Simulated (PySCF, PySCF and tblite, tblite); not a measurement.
# C₇H₇O₂−: a path driven as rotation about a bond, and NMR exchange

Aim: the barrier and rate of rotation about a bond in C₇H₇O₂− (`[O-]c1occc1C1CC1`), and what it does to NMR lines.

Programs: PySCF 2.14.0 with density-fitted response routines of our own, and tblite 0.8.0. All values are computed, except where a source is named. Atoms count from 0 throughout.

## 1. The molecule as given

16 atoms, charge -1, multiplicity 1; geometry from: force field or distance geometry start.

Bonds of the start (Å): C1–C5 1.40, C1–O2 1.40, C3–C4 1.38, C3–H9 1.07, C4–C5 1.41, C4–H10 1.08, C5–C6 1.54, C6–C7 1.50, C6–C8 1.51, C6–H11 1.09, C7–C8 1.51, C7–H12 1.09, C7–H13 1.09, C8–H14 1.07, C8–H15 1.09, O0–C1 1.21, O2–C3 1.35.

## 2. GFN2-xTB relaxation, start minimum

What the job is given:

```
{"job": {"xc": "GFN2-xTB", "basis": "xTB", "kind": "relax"}, "charge": -1, "multiplicity": 1}
O      1.250800     2.386000     0.673300
C      1.377200     1.240400     0.304600
O      2.632000     0.840000    -0.160300
C      2.581800    -0.461600    -0.503900
C      1.338300    -0.990500    -0.248700
C      0.580800     0.093100     0.237800
C     -0.896600     0.027700     0.682600
C     -1.933100     0.695400    -0.171300
C     -1.884400    -0.808600    -0.086700
H      3.502800    -0.873800    -0.870900
H      1.016900    -2.006400    -0.419100
H     -1.034500     0.107200     1.761100
H     -2.734800     1.225000     0.346800
H     -1.587100     1.176200    -1.083100
H     -1.550100    -1.334300    -0.961000
H     -2.667600    -1.307000     0.487400
```

Run with:

```bash
> OMP_NUM_THREADS=1 python ens_run.py task.json out
```

This one command runs the whole study; its stages follow in the order run.

Standard output:

```text
step      E/eV     max force
  0    -731.08833    2.545
  1    -731.18409    2.170
  2    -731.23013    0.526
  3    -731.23968    0.335
  4    -731.24849    0.286
  5    -731.25399    0.168
  6    -731.25618    0.131
  7    -731.25893    0.103
  8    -731.25989    0.101
  9    -731.26032    0.057
 10    -731.26061    0.045
 11    -731.26095    0.040
 12    -731.26117    0.035
 13    -731.26133    0.031
 14    -731.26146    0.032
 15    -731.26161    0.035
 16    -731.26175    0.034
 17    -731.26187    0.032
 18    -731.26198    0.033
 19    -731.26209    0.040
 20    -731.26220    0.036
 21    -731.26230    0.022
 22    -731.26238    0.022
 23    -731.26246    0.020
 24    -731.26255    0.026
 25    -731.26266    0.028
 26    -731.26278    0.037
 27    -731.26290    0.035
 28    -731.26301    0.025
 29    -731.26311    0.024
 30    -731.26320    0.025
 31    -731.26328    0.025
 32    -731.26333    0.020
 33    -731.26338    0.016
 34    -731.26344    0.019
 35    -731.26349    0.016
 36    -731.26353    0.016
 37    -731.26356    0.013
 38    -731.26358    0.015
 39    -731.26360    0.017
 40    -731.26363    0.015
 41    -731.26366    0.015
 42    -731.26371    0.019
 43    -731.26378    0.026
 44    -731.26387    0.027
 45    -731.26398    0.028
 46    -731.26411    0.031
 47    -731.26427    0.036
 48    -731.26451    0.044
 49    -731.26493    0.061
 50    -731.26562    0.081
 51    -731.26654    0.110
 52    -731.26783    0.121
 53    -731.26936    0.154
 54    -731.27019    0.231
 55    -731.27349    0.151
 56    -731.27635    0.122
 57    -731.27884    0.341
 58    -731.28364    0.229
 59    -731.29025    0.229
 60    -731.29560    0.453
 61    -731.30302    0.314
 62    -731.31057    0.200
 63    -731.31491    0.294
 64    -731.32029    0.237
 65    -731.33280    0.235
 66    -731.34108    0.272
 67    -731.34532    0.196
 68    -731.34912    0.240
 69    -731.35334    0.268
 70    -731.35705    0.277
 71    -731.36094    0.256
 72    -731.36567    0.227
 73    -731.36962    0.156
 74    -731.37136    0.104
 75    -731.37355    0.103
 76    -731.37547    0.109
 77    -731.37654    0.101
 78    -731.37761    0.083
 79    -731.37835    0.065
 80    -731.37887    0.046
 81    -731.37926    0.044
 82    -731.37968    0.049
 83    -731.38011    0.051
 84    -731.38049    0.044
 85    -731.38075    0.037
 86    -731.38096    0.030
 87    -731.38118    0.035
 88    -731.38139    0.030
 89    -731.38153    0.025
 90    -731.38161    0.020
 91    -731.38166    0.014
 92    -731.38171    0.017
 93    -731.38175    0.017
 94    -731.38179    0.014
 95    -731.38182    0.012
 96    -731.38185    0.012
 97    -731.38187    0.012
 98    -731.38189    0.015
 99    -731.38192    0.017
100    -731.38196    0.016
101    -731.38200    0.016
102    -731.38204    0.017
103    -731.38207    0.017
104    -731.38210    0.013
105    -731.38213    0.014
106    -731.38215    0.011
107    -731.38217    0.009
108    -731.38218    0.005
109    -731.38218    0.005
110    -731.38219    0.004
111    -731.38219    0.003
```

Relaxing gained 0.294 eV and moved the atoms by 0.83 Å on average (rms).

## 3. Relaxed scan, rotation

What the job is given:

```
{"job": {"xc": "GFN2-xTB", "basis": "xTB", "coordinate": [["t", [4, 5, 6, 7], 0.16666666666666666], ["t", [4, 5, 6, 8], 0.16666666666666666], ["t", [4, 5, 6, 11], 0.16666666666666666], ["t", [1, 5, 6, 7], 0.16666666666666666], ["t", [1, 5, 6, 8], 0.16666666666666666], ["t", [1, 5, 6, 11], 0.16666666666666666]], "kind": "drive"}, "charge": -1, "multiplicity": 1}
O      1.529702     1.724695     1.845563
C      1.560948     0.918576     0.900281
O      2.782290     0.547333     0.332466
C      2.510688    -0.341845    -0.675842
C      1.175465    -0.554241    -0.777406
C      0.545424     0.235046     0.213508
C     -0.884217     0.362445     0.518918
C     -1.936886     0.331394    -0.559603
C     -1.830095    -0.806571     0.414406
H      3.352967    -0.729184    -1.220237
H      0.696241    -1.208111    -1.488142
H     -1.056901     1.049889     1.340501
H     -2.791933     0.991635    -0.485174
H     -1.613828     0.155544    -1.575823
H     -1.435520    -1.744705     0.050797
H     -2.611943    -0.922956     1.154375
```

Standard output:

```text
point  coordinate     E/eV
  0    -15.300     -731.36736
  1     -0.400     -731.33249
  2     14.700     -731.29697
  3     29.800     -731.27235
  4     44.900     -731.25920
  5     60.100     -731.25984
  6     75.200     -731.27530
  7     90.300     -731.30268
  8    105.200     -731.33243
  9    120.100     -731.35234
 10    135.000     -731.36004
 11    150.000     -731.36051
```

The highest point is number 4, 2.5 kcal/mol above the first.

## 4. Nudged elastic band, leg 1

Changed since step 3:

```diff
@@ -1,2 +1,2 @@
-{"job": {"xc": "GFN2-xTB", "basis": "xTB", "coordinate": [["t", [4, 5, 6, 7], 0.16666666666666666], ["t", [4, 5, 6, 8], 0.16666666666666666], ["t", [4, 5, 6, 11], 0.16666666666666666], ["t", [1, 5, 6, 7], 0.16666666666666666], ["t", [1, 5, 6, 8], 0.16666666666666666], ["t", [1, 5, 6, 11], 0.16666666666666666]], "kind": "drive"}, "charge": -1, "multiplicity": 1}
+{"job": {"xc": "GFN2-xTB", "basis": "xTB", "kind": "neb"}, "charge": -1, "multiplicity": 1}
 O      1.529702     1.724695     1.845563
```

Standard output:

```text
image   E - E0 / eV
  0       0.0000
  1       0.0522
  2       0.1093
  3       0.1215
  4       0.0778
  5       0.0291
  6       0.0216
```

The highest point is number 3, 2.8 kcal/mol above the first.

## 5. Saddle search, leg 1

What the job is given:

```
{"job": {"xc": "GFN2-xTB", "basis": "xTB", "kind": "saddle"}, "charge": -1, "multiplicity": 1}
O      1.247522     0.066366     2.331471
C      1.405855     0.080381     1.099439
O      2.671217    -0.170320     0.556850
C      2.556804    -0.093875    -0.807438
C      1.280126     0.195989    -1.160379
C      0.526746     0.314396     0.031705
C     -0.918044     0.598620     0.149575
C     -1.916355    -0.272673    -0.563811
C     -1.787424    -0.345578     0.927613
H      3.450251    -0.269948    -1.379113
H      0.912689     0.310698    -2.167790
H     -1.193557     1.653304     0.217532
H     -2.805846     0.186437    -0.979828
H     -1.539280    -1.098167    -1.150420
H     -1.303708    -1.208957     1.356674
H     -2.586995     0.053328     1.537918
```

Standard output:

```text
step      E/eV     max force
  0    -731.26068   0.0220
  1    -731.26040   0.0721
  2    -731.26140   0.0197
  3    -731.26069   0.0322
  4    -731.26019   0.0351
  5    -731.26003   0.0390
  6    -731.26009   0.0000
lowest wavenumbers (cm-1): -42.7 130.0 146.2 264.7 347.4 393.5
```

Point group C1; 1 imaginary mode, 43i cm⁻¹, carried by C8, C7, O0. Steps downhill from it reached both ends.

## 6. Shieldings, start: PBE0/pcSseg-1

What the job is given:

```
{"job": {"kind": "nmr", "xc": "PBE0", "basis": "pcSseg-1", "pop": false}, "charge": -1, "multiplicity": 1}
O      1.529702     1.724695     1.845563
C      1.560948     0.918576     0.900281
O      2.782290     0.547333     0.332466
C      2.510688    -0.341845    -0.675842
C      1.175465    -0.554241    -0.777406
C      0.545424     0.235046     0.213508
C     -0.884217     0.362445     0.518918
C     -1.936886     0.331394    -0.559603
C     -1.830095    -0.806571     0.414406
H      3.352967    -0.729184    -1.220237
H      0.696241    -1.208111    -1.488142
H     -1.056901     1.049889     1.340501
H     -2.791933     0.991635    -0.485174
H     -1.613828     0.155544    -1.575823
H     -1.435520    -1.744705     0.050797
H     -2.611943    -0.922956     1.154375
```

Standard output:

```text
coarse grid: 14120 points
cycle   1  E = -420.6031255678  dE =  1.811e+00  |g| = 9.422e-01  |ddm| = 3.899e+00
cycle   2  E = -420.2347778403  dE =  3.683e-01  |g| = 1.648e+00  |ddm| = 3.775e+00
cycle   3  E = -420.7691087294  dE = -5.343e-01  |g| = 3.409e-01  |ddm| = 3.019e+00
cycle   4  E = -420.7933374989  dE = -2.423e-02  |g| = 8.980e-02  |ddm| = 4.192e-01
cycle   5  E = -420.7944694765  dE = -1.132e-03  |g| = 3.822e-02  |ddm| = 7.625e-02
cycle   6  E = -420.7947543693  dE = -2.849e-04  |g| = 1.036e-02  |ddm| = 3.855e-02
cycle   7  E = -420.7947722833  dE = -1.791e-05  |g| = 4.747e-03  |ddm| = 1.411e-02
cycle   8  E = -420.7947777862  dE = -5.503e-06  |g| = 7.086e-04  |ddm| = 5.635e-03
final grid: 138480 points
cycle   9  E = -420.8697350243  dE = -2.964e-05  |g| = 1.370e-02  |ddm| = 4.105e-02
cycle  10  E = -420.8696701050  dE =  6.492e-05  |g| = 2.275e-02  |ddm| = 3.535e-02
cycle  11  E = -420.8697705923  dE = -1.005e-04  |g| = 2.374e-03  |ddm| = 2.536e-02
cycle  12  E = -420.8697718484  dE = -1.256e-06  |g| = 3.363e-04  |ddm| = 2.795e-03
cycle  13  E = -420.8697718649  dE = -1.652e-08  |g| = 1.881e-04  |ddm| = 5.014e-04
cycle  14  E = -420.8697718722  dE = -7.250e-09  |g| = 3.900e-05  |ddm| = 2.031e-04
cycle  15  E = -420.8697718724  dE = -2.276e-10  |g| = 2.005e-05  |ddm| = 4.896e-05
converged SCF energy = -420.8697718724

GIAO shielding tensors (ppm)
atom      isotropic    diamagn.    paramagn.     s11        s22        s33       span
  0 O       93.664     405.939    -312.274    -29.754     -5.292    316.039    345.793
  1 C       11.552     245.820    -234.268    -65.358     48.365     51.649    117.008
  2 O       53.068     404.691    -351.624   -107.599     72.337    194.464    302.063
  3 C       71.412     252.762    -181.350     10.027     92.763    111.446    101.419
  4 C       76.836     250.912    -174.075    -14.767     84.383    160.894    175.660
  5 C      108.221     255.036    -146.815     76.805    100.183    147.675     70.870
  6 C      174.820     242.293     -67.472    137.966    168.532    217.962     79.996
  7 C      177.489     253.084     -75.595    147.166    172.505    212.796     65.630
  8 C      177.501     253.076     -75.575    147.201    172.503    212.799     65.598
  9 H       25.750      31.328      -5.577     23.416     25.255     28.580      5.164
 10 H       26.336      33.221      -6.885     24.650     24.827     29.532      4.882
 11 H       29.686      31.515      -1.829     22.305     28.637     38.116     15.811
 12 H       31.554      31.380       0.174     25.439     27.869     41.355     15.916
 13 H       31.921      32.424      -0.503     25.917     30.664     39.181     13.263
 14 H       31.920      32.422      -0.502     25.917     30.662     39.180     13.263
 15 H       31.556      31.381       0.175     25.438     27.871     41.358     15.920
```

It took 78 s on 1 thread of Intel Xeon at 2.50GHz, shared host; peak memory 0.85 GiB.

In short: HOMO 0.42 eV, LUMO 5.10 eV.

## 7. Shieldings, saddle of leg 1: PBE0/pcSseg-1

What the job is given:

```
{"job": {"kind": "nmr", "xc": "PBE0", "basis": "pcSseg-1", "pop": false}, "charge": -1, "multiplicity": 1}
O      1.335632     0.229666     2.352817
C      1.452146     0.162577     1.117976
O      2.705289    -0.096164     0.550199
C      2.545504    -0.114621    -0.811692
C      1.251074     0.120534    -1.138914
C      0.532882     0.299453     0.067040
C     -0.911182     0.583134     0.197700
C     -1.905873    -0.220143    -0.592734
C     -1.813864    -0.397408     0.892518
H      3.424643    -0.302784    -1.401409
H      0.846780     0.164029    -2.137590
H     -1.173090     1.632566     0.345871
H     -2.779210     0.275533    -0.999981
H     -1.527057    -1.013960    -1.220377
H     -1.363251    -1.301702     1.270756
H     -2.620423    -0.020711     1.507820
```

Standard output:

```text
coarse grid: 14120 points
cycle   1  E = -420.6016885914  dE =  1.806e+00  |g| = 9.432e-01  |ddm| = 3.899e+00
cycle   2  E = -420.2434334672  dE =  3.583e-01  |g| = 1.636e+00  |ddm| = 3.873e+00
cycle   3  E = -420.7695586896  dE = -5.261e-01  |g| = 3.344e-01  |ddm| = 3.099e+00
cycle   4  E = -420.7926193967  dE = -2.306e-02  |g| = 8.907e-02  |ddm| = 4.168e-01
cycle   5  E = -420.7937194812  dE = -1.100e-03  |g| = 3.791e-02  |ddm| = 7.669e-02
cycle   6  E = -420.7940018843  dE = -2.824e-04  |g| = 1.005e-02  |ddm| = 3.876e-02
cycle   7  E = -420.7940187389  dE = -1.685e-05  |g| = 4.637e-03  |ddm| = 1.368e-02
cycle   8  E = -420.7940239631  dE = -5.224e-06  |g| = 7.328e-04  |ddm| = 5.596e-03
final grid: 138480 points
cycle   9  E = -420.8691363376  dE = -2.723e-05  |g| = 1.428e-02  |ddm| = 3.941e-02
cycle  10  E = -420.8690671897  dE =  6.915e-05  |g| = 2.369e-02  |ddm| = 3.591e-02
cycle  11  E = -420.8691744918  dE = -1.073e-04  |g| = 2.411e-03  |ddm| = 2.601e-02
cycle  12  E = -420.8691757921  dE = -1.300e-06  |g| = 3.342e-04  |ddm| = 2.816e-03
cycle  13  E = -420.8691758090  dE = -1.692e-08  |g| = 1.841e-04  |ddm| = 4.752e-04
cycle  14  E = -420.8691758160  dE = -6.925e-09  |g| = 4.040e-05  |ddm| = 1.973e-04
cycle  15  E = -420.8691758162  dE = -2.491e-10  |g| = 2.042e-05  |ddm| = 5.496e-05
converged SCF energy = -420.8691758162

GIAO shielding tensors (ppm)
atom      isotropic    diamagn.    paramagn.     s11        s22        s33       span
  0 O       77.119     405.821    -328.702    -76.413     -8.251    316.020    392.434
  1 C       11.368     245.660    -234.292    -70.109     49.229     54.985    125.095
  2 O       49.795     404.790    -354.995   -113.635     74.187    188.832    302.467
  3 C       71.973     253.095    -181.122      9.918     94.230    111.769    101.851
  4 C       68.481     249.391    -180.910    -21.938     81.176    146.205    168.143
  5 C      107.084     256.638    -149.554     78.288     94.414    148.549     70.261
  6 C      174.295     243.473     -69.178    145.882    158.063    218.939     73.058
  7 C      180.832     253.109     -72.277    151.118    175.321    216.056     64.938
  8 C      178.698     252.132     -73.434    146.460    173.723    215.911     69.451
  9 H       25.779      31.324      -5.545     23.526     25.223     28.587      5.061
 10 H       25.950      32.969      -7.019     24.391     24.992     28.469      4.078
 11 H       29.861      30.462      -0.601     22.270     27.714     39.601     17.331
 12 H       31.800      31.349       0.452     25.822     27.795     41.784     15.961
 13 H       31.807      32.647      -0.840     26.151     29.553     39.717     13.565
 14 H       31.558      32.173      -0.615     26.353     29.008     39.311     12.958
 15 H       31.604      31.406       0.198     26.034     27.164     41.613     15.579
```

It took 77 s on 1 thread of Intel Xeon at 2.50GHz, shared host; peak memory 0.9 GiB.

This run: HOMO 0.34 eV, LUMO 5.09 eV.

## 8. Shieldings, end: PBE0/pcSseg-1

What the job is given:

```
{"job": {"kind": "nmr", "xc": "PBE0", "basis": "pcSseg-1", "pop": false}, "charge": -1, "multiplicity": 1}
O      0.785999    -1.638588     1.410067
C      1.171282    -0.813192     0.563384
O      2.531836    -0.729706     0.249559
C      2.677354     0.248199    -0.699752
C      1.473165     0.791211    -1.005853
C      0.496248     0.137418    -0.219034
C     -0.948174     0.419385    -0.230236
C     -1.959781    -0.680952    -0.049441
C     -1.766364     0.341188     1.031269
H      3.674928     0.439178    -1.052046
H      1.295503     1.579209    -1.720622
H     -1.223560     1.208972    -0.928142
H     -2.875713    -0.659932    -0.628720
H     -1.571422    -1.667720     0.145740
H     -1.252947     0.010944     1.920118
H     -2.547800     1.072294     1.203442
```

Standard output:

```text
coarse grid: 14120 points
cycle   1  E = -420.6048825564  dE =  1.811e+00  |g| = 9.416e-01  |ddm| = 3.894e+00
cycle   2  E = -420.2464169110  dE =  3.585e-01  |g| = 1.637e+00  |ddm| = 3.640e+00
cycle   3  E = -420.7704166927  dE = -5.240e-01  |g| = 3.380e-01  |ddm| = 2.901e+00
cycle   4  E = -420.7943985744  dE = -2.398e-02  |g| = 8.567e-02  |ddm| = 4.127e-01
cycle   5  E = -420.7953879967  dE = -9.894e-04  |g| = 3.876e-02  |ddm| = 7.395e-02
cycle   6  E = -420.7956826808  dE = -2.947e-04  |g| = 9.837e-03  |ddm| = 3.867e-02
cycle   7  E = -420.7956987903  dE = -1.611e-05  |g| = 4.694e-03  |ddm| = 1.357e-02
cycle   8  E = -420.7957041967  dE = -5.406e-06  |g| = 6.316e-04  |ddm| = 5.392e-03
final grid: 138480 points
cycle   9  E = -420.8704570982  dE = -2.951e-05  |g| = 1.386e-02  |ddm| = 3.809e-02
cycle  10  E = -420.8703911236  dE =  6.597e-05  |g| = 2.303e-02  |ddm| = 3.452e-02
cycle  11  E = -420.8704933021  dE = -1.022e-04  |g| = 2.391e-03  |ddm| = 2.471e-02
cycle  12  E = -420.8704945767  dE = -1.275e-06  |g| = 3.389e-04  |ddm| = 2.832e-03
cycle  13  E = -420.8704945934  dE = -1.677e-08  |g| = 1.887e-04  |ddm| = 4.687e-04
cycle  14  E = -420.8704946004  dE = -6.983e-09  |g| = 4.670e-05  |ddm| = 2.002e-04
cycle  15  E = -420.8704946007  dE = -3.263e-10  |g| = 2.153e-05  |ddm| = 5.782e-05
converged SCF energy = -420.8704946007

GIAO shielding tensors (ppm)
atom      isotropic    diamagn.    paramagn.     s11        s22        s33       span
  0 O       89.630     407.253    -317.623    -46.178      9.113    305.954    352.132
  1 C       14.219     246.161    -231.942    -62.761     51.552     53.868    116.629
  2 O       43.719     404.354    -360.634   -116.944     70.063    178.039    294.982
  3 C       73.071     252.146    -179.075     12.528     94.123    112.563    100.035
  4 C       67.950     250.109    -182.159    -22.988     84.566    142.273    165.262
  5 C      111.619     256.832    -145.213     80.211     99.017    155.629     75.418
  6 C      171.418     242.408     -70.991    138.963    154.955    220.335     81.372
  7 C      183.331     252.642     -69.311    161.773    176.962    211.259     49.486
  8 C      183.401     252.645     -69.244    161.853    177.006    211.344     49.491
  9 H       25.736      30.939      -5.202     23.604     25.015     28.590      4.986
 10 H       25.902      32.738      -6.836     24.690     25.436     27.582      2.892
 11 H       30.663      32.203      -1.540     22.688     29.931     39.370     16.682
 12 H       32.015      31.558       0.457     26.311     28.087     41.648     15.337
 13 H       30.272      32.022      -1.750     23.088     29.173     38.556     15.468
 14 H       30.268      32.024      -1.756     23.074     29.171     38.560     15.487
 15 H       32.019      31.563       0.456     26.319     28.088     41.649     15.329
```

Wall time 71 s (1 thread of Intel Xeon at 2.50GHz, shared host); peak memory 0.9 GiB.

In short: HOMO 0.42 eV, LUMO 5.12 eV.

(Part 1 of 2 ends here.)
